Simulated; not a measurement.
**HCl: a line through an energy map**

How does the energy of HCl (Fm-3m, No. 225; 2 atoms in the cell) vary with strain +e along z and -e/2 along x and y, at amplitude of mode 1 (1219i cm⁻¹) = −0.36 Å?

Program: an electronic-structure code. Level of theory: DFT PBEsol, scalar-relativistic, plane waves, PAW. These are calculated values, not measurements.

### Step 1. The structure to begin with

The structure is cubic, space group Fm-3m (No. 225). The conventional cell has a = 4.443 Å, b = 4.443 Å, c = 4.443 Å, α = 90.00°, β = 90.00°, γ = 90.00°. Around H (site symmetry m-3m) lie 6 Cl at 2.22 Å. Cl (site symmetry m-3m) has 6 H at 2.22 Å as nearest neighbours.

As a file:

```
CELL_PARAMETERS angstrom
0.00000 2.22156 2.22156
2.22156 0.00000 2.22156
2.22156 2.22156 0.00000
ATOMIC_POSITIONS crystal
H 0.00000 0.00000 0.00000
Cl 0.50000 0.50000 0.50000
```

It is the result of an earlier relaxation at this level (volume 10.96 Å³/atom; gap on the mesh: none (metal)).

### Step 2. What is varied

The energy is mapped over a normal mode and a strain (zone-centre modes of the cell shown) (x along [1 0 0], y along [0 1 0], z along [0 0 1] of the conventional cell).

- amplitude of mode 1 (1219i cm⁻¹), largest displacement in the unstrained cell: 11 values from −0.60 to 0.60 Å
- strain +e along z and -e/2 along x and y: 7 values from −7.00 to 7.00 %

Nothing else is relaxed (the pattern is fixed in fractional coordinates). Energies count from the relaxed high-symmetry cell. Points are written as (first, second).

The modes come from a phonon run on the reference cell, made beforehand.

The patterns, per unit of each coordinate (Å):

```tsv
atom	x1	y1	z1
H1	1.000	0.000	0.000
Cl2	-0.028	0.000	0.000
```

### Step 3. Point (−0.36 Å, −7.00 %)

input.yaml

```yaml
crystal:
  lattice:
    - [0.0, 2.2993186045, 2.0660543983]
    - [2.2993186045, 0.0, 2.0660543983]
    - [2.2993186045, 2.2993186045, 0.0]
  atoms:
    - { symbol: H, position: [0.0810240041, -0.0810240041, -0.0810240041] }
    - { symbol: Cl, position: [0.4976961299, 0.5023038701, 0.5023038701] }
basis:
  ecutwfc: 520.0
kpoints:
  mp_grid: { grid: [18, 18, 18] }
hamiltonian:
  xc: pbesol
scf:
  occupations: { method: fermi_dirac, width: 0.05 }
output:
  forces: true
  stress: true
  eigenvalues: true
```

On the command line:

```
dft run input.yaml --threads 1 --pin off --max-ram 2048MiB --backend cpu --events-out ev --progress --plain --runs-dir out
```

Further runs follow: the other points of the line.

**Question.** What will these runs give? Wanted: for each run, strain +e along z and -e/2 along x and y; energy; slope; pressure; largest force on an atom.

As calculated:

| strain +e along z and -e/2 along x and y (%) | step | energy (eV) | slope (eV per %) | pressure (GPa) | largest force on an atom (eV/Å) |
| --- | --- | --- | --- | --- | --- |
| −7.00 | 3 | −0.35 | 0.005 | 1.57 | 1.53 |
| −4.67 | 4 | −0.34 | −0.001 | 1.34 | 1.73 |
| −2.33 | 5 | −0.35 | −0.007 | 1.24 | 1.90 |
| 0.00 | 6 | −0.38 | −0.011 | 1.26 | 2.05 |
| 2.33 | 7 | −0.41 | −0.014 | 1.41 | 2.17 |
| 4.67 | 8 | −0.44 | −0.015 | 1.75 | 2.25 |
| 7.00 | 9 | −0.48 | −0.015 | 2.31 | 2.31 |

Energies count from the relaxed high-symmetry cell. Slopes come from the forces and the stress, not from differences of energies.

The energy is lowest at the end of the line, 7.00 %, so the minimum along this coordinate may lie outside the range. The highest point, at −4.67 %, lies 0.13 eV above the lowest. This is one cut through a surface in two coordinates; the map's lowest point lies off it. With the other coordinates free, the energies away from the reference would be the same or lower. The reference is no minimum along the unstable mode, and wells on the map were not tested along the other modes. The gap on the mesh closes on part of the grid. Metallic runs without spin could have a lower magnetic solution.

Time and hardware: 9 timed runs behind this (inputs of 2 atoms) needed 6.7 s to 7.3 min of wall time each (median 12 s), on one thread of Arm Neoverse V2. Among them: PBEsol cell relaxation, 7 s; PBEsol single point (7 runs), 6.7 to 12 s each. Each time covers all that its run computed. The hosts were shared, and the program was a development build.
